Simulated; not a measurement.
# 96-atom supercell of wurtzite AlN with displaced atoms

How much do forces and the gap depend on the functional when the atoms are displaced? Levels: PBEsol, HSE06 and r²SCAN.

Method: density functional theory, PAW datasets, plane waves.

### 1 The system as built

96 atoms (48 Al, 48 N); a = 9.341 Å, b = 10.787 Å, c = 9.967 Å, α = 90.00°, β = 90.00°, γ = 90.00°. All atoms were shaken off their sites by about 0.06 Å along each axis.

Plan of the steps: (2) PBEsol single point at the single k point (¼, ¼, ¼), on 7 threads of Arm Neoverse-V2; (3) HSE06 single point at the single k point (¼, ¼, ¼), on 7 threads of Arm Neoverse-V2; (4) r²SCAN single point at the single k point (¼, ¼, ¼), on 7 threads of Arm Neoverse-V2.

### 2 Single point with PBEsol

File in.yaml:

```yaml
crystal:
  lattice:
    - [9.341448, 0.000000, 0.000000]
    - [0.000000, 10.786575, 0.000000]
    - [0.000000, 0.000000, 9.967057]
  atoms:
    - { symbol: Al, position: [0.160956, 0.080749, 0.246604] }
    - { symbol: Al, position: [0.168567, 0.083627, 0.751536] }
    - { symbol: Al, position: [0.990305, 0.325784, 0.250141] }
    - { symbol: Al, position: [0.000344, 0.342706, 0.746518] }
    - { symbol: Al, position: [0.508783, 0.077827, 0.242413] }
    - { symbol: Al, position: [0.503596, 0.087358, 0.741207] }
    - { symbol: Al, position: [0.326031, 0.326401, 0.259376] }
    - { symbol: Al, position: [0.339215, 0.340757, 0.745631] }
    - { symbol: Al, position: [0.163318, 0.578013, 0.245377] }
    - { symbol: Al, position: [0.165699, 0.580938, 0.749567] }
    - { symbol: Al, position: [0.995781, 0.833197, 0.250813] }
    - { symbol: Al, position: [0.990101, 0.833620, 0.757919] }
    - { symbol: Al, position: [0.833920, 0.085737, 0.251210] }
    - { symbol: Al, position: [0.825618, 0.085927, 0.745761] }
    - { symbol: Al, position: [0.662848, 0.337784, 0.254698] }
    - { symbol: Al, position: [0.668101, 0.327188, 0.751685] }
    - { symbol: Al, position: [0.488589, 0.579534, 0.253902] }
    - { symbol: Al, position: [0.505247, 0.580053, 0.752445] }
    - { symbol: Al, position: [0.332150, 0.835986, 0.253192] }
    - { symbol: Al, position: [0.344491, 0.840279, 0.752421] }
    - { symbol: Al, position: [0.831351, 0.585423, 0.245591] }
    - { symbol: Al, position: [0.826611, 0.588030, 0.754265] }
    - { symbol: Al, position: [0.669460, 0.840894, 0.262259] }
    - { symbol: Al, position: [0.655996, 0.812359, 0.744893] }
    - { symbol: Al, position: [0.002669, 0.174790, 0.501397] }
    - { symbol: Al, position: [0.989144, 0.169975, 0.998249] }
    - { symbol: Al, position: [0.343083, 0.172407, 0.492907] }
    - { symbol: Al, position: [0.318042, 0.163873, 0.993021] }
    - { symbol: Al, position: [0.159203, 0.425359, 0.494672] }
    - { symbol: Al, position: [0.162776, 0.416120, 0.997517] }
    - { symbol: Al, position: [0.990326, 0.663131, 0.495799] }
    - { symbol: Al, position: [0.993131, 0.660385, 0.987681] }
    - { symbol: Al, position: [0.667546, 0.170151, 0.494759] }
    - { symbol: Al, position: [0.662986, 0.170246, 0.992161] }
    - { symbol: Al, position: [0.503150, 0.407336, 0.497612] }
    - { symbol: Al, position: [0.507396, 0.409486, 0.989612] }
    - { symbol: Al, position: [0.326874, 0.675354, 0.488294] }
    - { symbol: Al, position: [0.328101, 0.668398, 0.010880] }
    - { symbol: Al, position: [0.157937, 0.912147, 0.495990] }
    - { symbol: Al, position: [0.157221, 0.918713, 0.997740] }
    - { symbol: Al, position: [0.824205, 0.406027, 0.506019] }
    - { symbol: Al, position: [0.836531, 0.412285, 0.987616] }
    - { symbol: Al, position: [0.663999, 0.673674, 0.499269] }
    - { symbol: Al, position: [0.659051, 0.672253, 0.998987] }
    - { symbol: Al, position: [0.490868, 0.919993, 0.500085] }
    - { symbol: Al, position: [0.497224, 0.904919, 0.998875] }
    - { symbol: Al, position: [0.832411, 0.916471, 0.504466] }
    - { symbol: Al, position: [0.834171, 0.921091, 0.994553] }
    - { symbol: N, position: [0.004719, 0.173772, 0.200802] }
    - { symbol: N, position: [0.009740, 0.169973, 0.686742] }
    - { symbol: N, position: [0.335918, 0.164908, 0.178176] }
    - { symbol: N, position: [0.336405, 0.166859, 0.694379] }
    - { symbol: N, position: [0.158660, 0.417586, 0.185044] }
    - { symbol: N, position: [0.160551, 0.418021, 0.689347] }
    - { symbol: N, position: [0.997598, 0.672220, 0.189421] }
    - { symbol: N, position: [0.998791, 0.669704, 0.673149] }
    - { symbol: N, position: [0.661113, 0.154458, 0.192646] }
    - { symbol: N, position: [0.671250, 0.172558, 0.689315] }
    - { symbol: N, position: [0.493151, 0.422046, 0.198588] }
    - { symbol: N, position: [0.495884, 0.419386, 0.687287] }
    - { symbol: N, position: [0.321239, 0.676608, 0.191066] }
    - { symbol: N, position: [0.325697, 0.666557, 0.692223] }
    - { symbol: N, position: [0.164239, 0.905939, 0.186344] }
    - { symbol: N, position: [0.157094, 0.911928, 0.692275] }
    - { symbol: N, position: [0.828157, 0.411171, 0.187862] }
    - { symbol: N, position: [0.844838, 0.420739, 0.695499] }
    - { symbol: N, position: [0.672616, 0.666750, 0.190436] }
    - { symbol: N, position: [0.662311, 0.671735, 0.677934] }
    - { symbol: N, position: [0.499871, 0.915657, 0.184669] }
    - { symbol: N, position: [0.487676, 0.920528, 0.698172] }
    - { symbol: N, position: [0.830527, 0.926753, 0.184387] }
    - { symbol: N, position: [0.825194, 0.924238, 0.688962] }
    - { symbol: N, position: [0.166361, 0.074925, 0.435616] }
    - { symbol: N, position: [0.161672, 0.091324, 0.934888] }
    - { symbol: N, position: [0.997907, 0.332769, 0.439457] }
    - { symbol: N, position: [0.000401, 0.333288, 0.937457] }
    - { symbol: N, position: [0.500280, 0.083354, 0.432726] }
    - { symbol: N, position: [0.511724, 0.091110, 0.934960] }
    - { symbol: N, position: [0.337843, 0.335432, 0.434195] }
    - { symbol: N, position: [0.332193, 0.334298, 0.938555] }
    - { symbol: N, position: [0.158047, 0.581210, 0.445698] }
    - { symbol: N, position: [0.160320, 0.580511, 0.948906] }
    - { symbol: N, position: [0.997996, 0.832061, 0.446547] }
    - { symbol: N, position: [0.004920, 0.841034, 0.934860] }
    - { symbol: N, position: [0.847185, 0.083277, 0.436031] }
    - { symbol: N, position: [0.829705, 0.088364, 0.947322] }
    - { symbol: N, position: [0.676741, 0.321624, 0.440546] }
    - { symbol: N, position: [0.669333, 0.334606, 0.941891] }
    - { symbol: N, position: [0.502047, 0.584498, 0.431109] }
    - { symbol: N, position: [0.502342, 0.574374, 0.944779] }
    - { symbol: N, position: [0.326485, 0.828437, 0.442992] }
    - { symbol: N, position: [0.331256, 0.839874, 0.944331] }
    - { symbol: N, position: [0.830744, 0.581187, 0.435132] }
    - { symbol: N, position: [0.836615, 0.576018, 0.937338] }
    - { symbol: N, position: [0.668063, 0.831953, 0.452319] }
    - { symbol: N, position: [0.664318, 0.833160, 0.933011] }
  symmetry: { detect: false }
kpoints:
  mp_grid: { grid: [1, 1, 1], shift: [0.25, 0.25, 0.25] }
hamiltonian:
  xc: pbesol
scf:
  occupations: { method: fermi_dirac, width: 0.01 }
output:
  forces: true
  eigenvalues: true
  stress: true
  populations: true
  eigenstates: { kpoints: [[0.25, 0.25, 0.25]], e_range: [-6.0, 6.0], localisation: true }
```

On the command line:

```bash
> dft run in.yaml --threads 7 --pin off --max-ram 13300MiB --runs-dir r --events-out ev --progress --plain
```

Log:

```text
Pseudopotentials: kind: paw
Functional definition: PBEsol
  exchange = pbesol_x
  correlation = pbesol_c
Crystal: 96 atoms, lattice volume = 1004.303 Å³
Basis set: ecut = 420 eV, 19611 PW (Γ), exchange–correlation on 128×150×144 points (8 copies of the dense FFT grid, shifted against one another)
Bands: 288, of which v1, the nominal top of the filled ones, is band 192 counted from 1 (191 counted from 0)
Symmetry: 1 space group operations
k-points: 1
Non-local potential: Al, projectors of the file, l = 0: 2, l = 1: 2, l = 2: 1
Non-local potential: N, projectors of the file, l = 0: 2, l = 1: 2, l = 2: 1
PAW form: soft (Blöchl's): semilocal exchange-correlation on the pseudo side does not see the compensation charge
PAW frozen core: Al, regenerated for the run's functional, and the local potential with it (the file was generated under x = pbe(κ = 0.804, μ = 0.2195149727645171), c = pbe(β = 0.06672455060314922))
PAW frozen core: N, regenerated for the run's functional, and the local potential with it (the file was generated under x = pbe(κ = 0.804, μ = 0.2195149727645171), c = pbe(β = 0.06672455060314922))
PAW one-centre angular grid: Al, 110 points (default); XC on 64 Gauss nodes
PAW one-centre angular grid: N, 110 points (default); XC on 64 Gauss nodes
Initial density: superposition of atomic densities (neutral atoms: chi_scale 0, normalization atom), corrected by the library's trained network
Initial wavefunctions: pseudopotential atomic-orbital guess
Functional: x = pbesol(κ = 0.804, μ = 0.12345679012345678), c = pbesol(β = 0.046)
SCF iter   1: F=—  HF=-43475.161311 eV  |F-HF|=—  |Δ(HF+E_count)|=         —  Δρ=1.03e-2  dr2=1.14e0  ethr=1.77e-3  ⟨swp⟩=6.0  Hψ=1325  notcnv=0  defer=37
preconditioner: auto → Resta (q_TF=auto, 2.324 Å⁻¹)  ε∞=4.2  [insulator: Δε(μ)=4.311 eV  Ē_g=12.853 eV  σ=0.010 eV  W_gap=1.00  n_scr=218 (ndim 8)  ℏωp=23.0 eV  f_vac=0.000  D(μ)=0.00/eV (n_scr^D=0)  ε∞_Penn≈4.2]
SCF iter   2: F=—  HF=-43474.856659 eV  |F-HF|=—  |Δ(HF+E_count)|=   3.05e-1  Δρ=3.21e-3  dr2=1.35e-1  ethr=2.96e-4  ⟨swp⟩=3.0  Hψ=490  notcnv=0  defer=90
SCF iter   3: F=—  HF=-43474.821928 eV  |F-HF|=—  |Δ(HF+E_count)|=   3.47e-2  Δρ=7.27e-4  dr2=5.69e-3  ethr=3.52e-5  ⟨swp⟩=2.0  Hψ=392  notcnv=0  defer=90
[... 1 line left out ...]
SCF iter   5: F=—  HF=-43474.821010 eV  |F-HF|=—  |Δ(HF+E_count)|=   2.58e-5  Δρ=3.10e-5  dr2=1.22e-5  ethr=3.53e-8  ⟨swp⟩=2.0  Hψ=389  notcnv=0  defer=90
SCF iter   6: F=—  HF=-43474.821305 eV  |F-HF|=—  |Δ(HF+E_count)|=   2.96e-4  Δρ=8.84e-6  dr2=7.66e-7  ethr=3.17e-9  ⟨swp⟩=2.0  Hψ=480  notcnv=0  defer=90
SCF iter   7: F=-43474.821305 eV  HF=-43474.821305 eV  |F-HF|=1.98e-8  |Δ(HF+E_count)|=   1.03e-7  Δρ=1.84e-6  dr2=4.14e-8  ethr=2.60e-11  ⟨swp⟩=15.0  Hψ=1658  notcnv=0
SCF 1 converged in 7 iterations: F = -43474.821305 eV  dr2 = 4.14e-8
NSCF: frozen V_eff on 1 k-points
SCF converged after 7 iterations
Free energy (F): -43474.821305 eV
Harris-Foulkes:  -43474.821305 eV  (|F-HF|=1.98e-8)
Internal energy: -43474.821305 eV  (E = F + TS)
E sigma→0 (E₀):  -43474.821305 eV
Fermi energy:    9.310866 eV
--- Per-component energies (eV) ---
  E_band       = 679.908872
  E_kinetic    = 7632.884411
  E_local      = -10792.687053  (includes V_loc(G=0)·N_el)
  E_nonlocal   = 2681.410292
  E_hartree    = 3720.421072
  E_xc         = -4835.137271
  E_vxc        = -5160.318648  (∫ρ·V_xc dr)
  E_paw        = -27735.480616  (= ΣΔE_a)
  E_vpaw       = -1122.226256  (= ΣTr[D̂ρ^β])
  E_aug_tail   = 0.004508  (compensation charges beyond the density's cutoff)
  E_ewald      = -14148.504065
  E_core_change = 2.267417  (= ΣΔE_core)
  E_smearing   = -0.000000  (= −TS)
  E_closure    = -0.000000  (closes the sum)
  Σ components = -43474.821305   (vs F -43474.821305, Δ=0.00e0)
--- Forces (eV/Å), atoms counted from 1 ---
  atom   1  Al     1.51363335    -0.51422053     0.11861113
  atom   2  Al    -0.41265879    -0.62943393    -1.58962351
  atom   3  Al     0.58933782     3.54343783     0.34539295
  atom   4  Al     1.31846987    -2.81309738     0.75672754
[... 59 lines left out ...]
  atom  64  N      1.28862180     0.87129898     0.03681014
  atom  65  N      0.15528889     0.60269840    -0.51482295
  atom  66  N     -3.79894176     0.26172521    -0.70741718
  atom  67  N     -2.00325929     1.28243566    -0.25427337
  atom  68  N      0.18766466    -4.88816414     1.42611855
  atom  69  N      0.18898673    -1.01993307     1.52895152
  atom  70  N      3.99512942     0.71752363    -2.65084653
  atom  71  N      0.36955320    -1.66276490     0.75114163
  atom  72  N     -0.47263132    -1.73399493     1.18572034
  atom  73  N      0.79987702     1.72995623     0.34858955
  atom  74  N     -1.78402455    -1.77788228     1.01082196
  atom  75  N     -0.12817556     0.98198609     0.14990350
  atom  76  N     -0.11419801    -0.18158574    -0.28428511
  atom  77  N      0.65294594    -0.14810052     0.94627176
  atom  78  N     -3.01598156    -1.95538793    -0.59538209
  atom  79  N     -0.95288229    -0.08196223     2.57173320
  atom  80  N      0.16222597     0.19090503    -0.53588609
  atom  81  N      1.08671368     1.72292113    -2.07397635
  atom  82  N      0.87539549     0.73837210    -1.52120531
  atom  83  N     -1.30869314    -0.53564838    -1.70855505
  atom  84  N     -2.57720986    -1.97165842     1.33244868
  atom  85  N     -2.06852898    -0.05955225     1.22857679
  atom  86  N     -0.01318346    -0.42461265    -1.76109760
  atom  87  N     -2.28736563     2.56102261    -0.24387961
  atom  88  N      0.46839584    -0.55929609    -1.37521714
  atom  89  N     -0.62696610    -0.15260856     2.78398758
  atom  90  N     -0.34026071     1.84153012    -0.75858977
  atom  91  N      0.86979047     3.18572608    -1.17626681
  atom  92  N     -0.62981762    -1.48303073    -0.45245950
  atom  93  N     -1.19169589    -0.73804069     0.78829744
  atom  94  N     -1.90137790     1.37654447    -0.23560977
  atom  95  N     -1.13459539     2.20476686    -1.23480538
  atom  96  N      0.52951641    -0.77136272    -0.01278787
  max |Σ_I F_I| component: 6.18e-5 eV/Å
--- Stress (GPa, compression-positive) ---
        1.921385       1.941631       0.775601
        1.941629       5.062742       0.445059
        0.775598       0.445068       2.657629
  P = ⅓ Tr σ = 3.2139 GPa (32.139 kbar)
--- Band table (eV) ---
[... 1 line left out ...]
--- Löwdin populations: 96 sites ---
  site symbol       q [e]
     0     Al      1.9591
     1     Al      1.9234
     2     Al      1.9146
     3     Al      1.9087
     4     Al      1.9155
     5     Al      1.9278
     6     Al      1.9326
     7     Al      1.9309
     8     Al      1.9348
     9     Al      1.9431
    10     Al      1.9419
    11     Al      1.9410
    12     Al      1.9292
    13     Al      1.9231
    14     Al      1.9354
    15     Al      1.9288
    16     Al      1.9378
    17     Al      1.9508
    18     Al      1.9036
    19     Al      1.9402
    20     Al      1.9435
    21     Al      1.9441
    22     Al      1.9517
    23     Al      1.9093
    24     Al      1.9311
    25     Al      1.9107
    26     Al      1.9594
    27     Al      1.9188
    28     Al      1.8975
    29     Al      1.9080
    30     Al      1.9068
    31     Al      1.9226
    32     Al      1.9228
    33     Al      1.9094
    34     Al      1.9176
    35     Al      1.9060
    36     Al      1.9196
    37     Al      1.9132
    38     Al      1.9134
    39     Al      1.8965
    40     Al      1.9133
    41     Al      1.8957
    42     Al      1.8962
    43     Al      1.9605
    44     Al      1.9211
    45     Al      1.9168
    46     Al      1.9191
    47     Al      1.9008
    48      N      6.0332
    49      N      5.9922
    50      N      5.9807
    51      N      5.9891
    52      N      5.9972
    53      N      6.0185
    54      N      5.9937
    55      N      5.9773
    56      N      6.0096
    57      N      6.0407
    58      N      5.9871
    59      N      6.0145
    60      N      6.0234
    61      N      5.9618
    62      N      6.0021
    63      N      5.9762
    64      N      5.9918
    65      N      6.0075
    66      N      5.9806
    67      N      6.0661
    68      N      6.0083
    69      N      6.0294
    70      N      5.9958
    71      N      5.9985
    72      N      5.9814
    73      N      6.0324
    74      N      6.0210
    75      N      6.0330
    76      N      6.0040
    77      N      5.9890
    78      N      6.0345
    79      N      5.9977
    80      N      6.0224
    81      N      6.0089
    82      N      6.0202
    83      N      6.0343
    84      N      5.9948
    85      N      6.0215
    86      N      6.0588
    87      N      6.0507
    88      N      5.9966
    89      N      5.9895
    90      N      6.0452
    91      N      6.0089
    92      N      5.9929
    93      N      6.0236
    94      N      6.0244
    95      N      6.0040
  spilling = 0.008300 (of n_electrons = 384.000000)
```

Wall time 68 s (7 threads of Arm Neoverse-V2, shared host); peak memory 2.5 GiB.

Spacing of the frontier levels at the single k point (¼, ¼, ¼): 4.36 eV (7.133 to 11.489 eV).

Frontier states and how far they spread:

```tsv
level (eV)	spin	filling	atoms sharing it	main element	its share	largest atom
-0.24	both	2.00	38.5	N	0.85	–
-0.20	both	2.00	28.1	N	0.85	–
-0.14	both	2.00	34.9	N	0.86	–
-0.08	both	2.00	31.4	N	0.86	–
0.00	both	2.00	15.8	N	0.86	N64 (0.20)
4.36	both	0.00	63.3	N	0.53	–
4.61	both	0.00	37.3	Al	0.57	–
4.66	both	0.00	58.9	Al	0.54	–
```

Forces on the displaced atoms, rms: Al 2.92, N 2.61 eV/Å; the largest is 7.64 eV/Å.

### 3 Single point with HSE06

Changes to in.yaml since step 2:

```diff
@@ -106,3 +106,3 @@
 hamiltonian:
-  xc: pbesol
+  xc: hse06
 scf:
@@ -112,3 +112,2 @@
   eigenvalues: true
-  stress: true
   populations: true
```

On the command line:

```bash
> dft run in.yaml --threads 7 --pin off --max-ram 13300MiB --runs-dir r --events-out ev --progress --plain
```

From the report of the run (the log itself wasn't saved):

```tsv
item	value
plane waves	19611
k points	1
bands	288
electrons	384
SCF iterations	14
outer exchange loops	2
free energy (eV)	-44374.5388
E at zero smearing (eV)	-44374.5388
Fermi energy (eV)	9.214
largest force (eV/Å)	7.881 on atom 24
```

It took 8 min on 7 threads of Arm Neoverse-V2, shared host; peak memory 5.2 GiB.

Top filled level 6.326 eV, lowest empty level 12.103 eV: 5.78 eV apart at the single k point (¼, ¼, ¼).

The states next to the gap (eigenstates.tsv), from the top filled level:

```tsv
level (eV)	spin	filling	atoms sharing it	main element	its share	largest atom
-0.26	both	2.00	37.9	N	0.85	–
-0.21	both	2.00	26.6	N	0.85	–
-0.15	both	2.00	34.2	N	0.86	–
-0.09	both	2.00	30.3	N	0.86	–
0.00	both	2.00	15.9	N	0.86	N64 (0.20)
5.78	both	0.00	61.2	N	0.51	–
6.02	both	0.00	35.1	Al	0.58	–
6.08	both	0.00	56.6	Al	0.55	–
```

Root-mean-square force by element: Al 3.02, N 2.71 eV/Å; the largest is 7.88 eV/Å.

Against PBEsol, the force components have a slope of 1.034 and differ by 0.071 eV/Å rms.

### 4 r²SCAN single point

Changes to in.yaml since step 3:

```diff
@@ -106,3 +106,3 @@
 hamiltonian:
-  xc: hse06
+  xc: r2scan
 scf:
```

On the command line:

```bash
> dft run in.yaml --threads 7 --pin off --max-ram 13300MiB --runs-dir r --events-out ev --progress --plain
```

The log of this run was not kept. Its report gave:

```tsv
item	value
plane waves	25509
k points	1
bands	288
electrons	384
SCF iterations	8
free energy (eV)	-44555.6109
E at zero smearing (eV)	-44555.6109
Fermi energy (eV)	9.521
largest force (eV/Å)	7.892 on atom 24
```

It took 56 s on 7 threads of Arm Neoverse-V2, shared host; peak memory 4 GiB.

At the single k point (¼, ¼, ¼) the filled levels end at 7.003 eV and the empty ones begin at 12.038 eV, a spacing of 5.04 eV.

The states next to the gap (eigenstates.tsv), from the top filled level:

```tsv
level (eV)	spin	filling	atoms sharing it	main element	its share	largest atom
-0.32	both	2.00	34.5	N	0.85	–
-0.26	both	2.00	36.8	N	0.85	–
-0.21	both	2.00	26.2	N	0.85	–
-0.15	both	2.00	33.6	N	0.86	–
-0.09	both	2.00	29.2	N	0.86	N64 (0.10)
0.00	both	2.00	14.0	N	0.86	N64 (0.22)
5.04	both	0.00	64.2	N	0.53	–
5.32	both	0.00	34.8	Al	0.57	–
```

Forces on the displaced atoms, rms: Al 3.02, N 2.70 eV/Å; the largest is 7.89 eV/Å.

Against PBEsol, the force components have a slope of 1.034 and differ by 0.069 eV/Å rms.

### 5 What came out

```
 level                   time  top filled to lowest empty (eV)  pressure (GPa)  force change (eV/Å rms)
PBEsol   68 s (7 CPU threads)                             4.36            3.21                        0
 HSE06  8 min (7 CPU threads)                             5.78               -                    0.071
r²SCAN   56 s (7 CPU threads)                             5.04               -                    0.069
```

**What this shows.** At the same k points, PBEsol gives a spacing 1.42 eV smaller and r²SCAN gives a spacing 0.74 eV smaller than the 5.78 eV of HSE06. Exact exchange costs time: HSE06 ran about 7 times as long as PBEsol on the same kind of device. HSE06 forces are 3 % stiffer than those of PBEsol by the slope, and differ by 0.07 eV/Å rms. With one k point the spacing samples only the states that fold onto it, so it can exceed the gap over the zone.
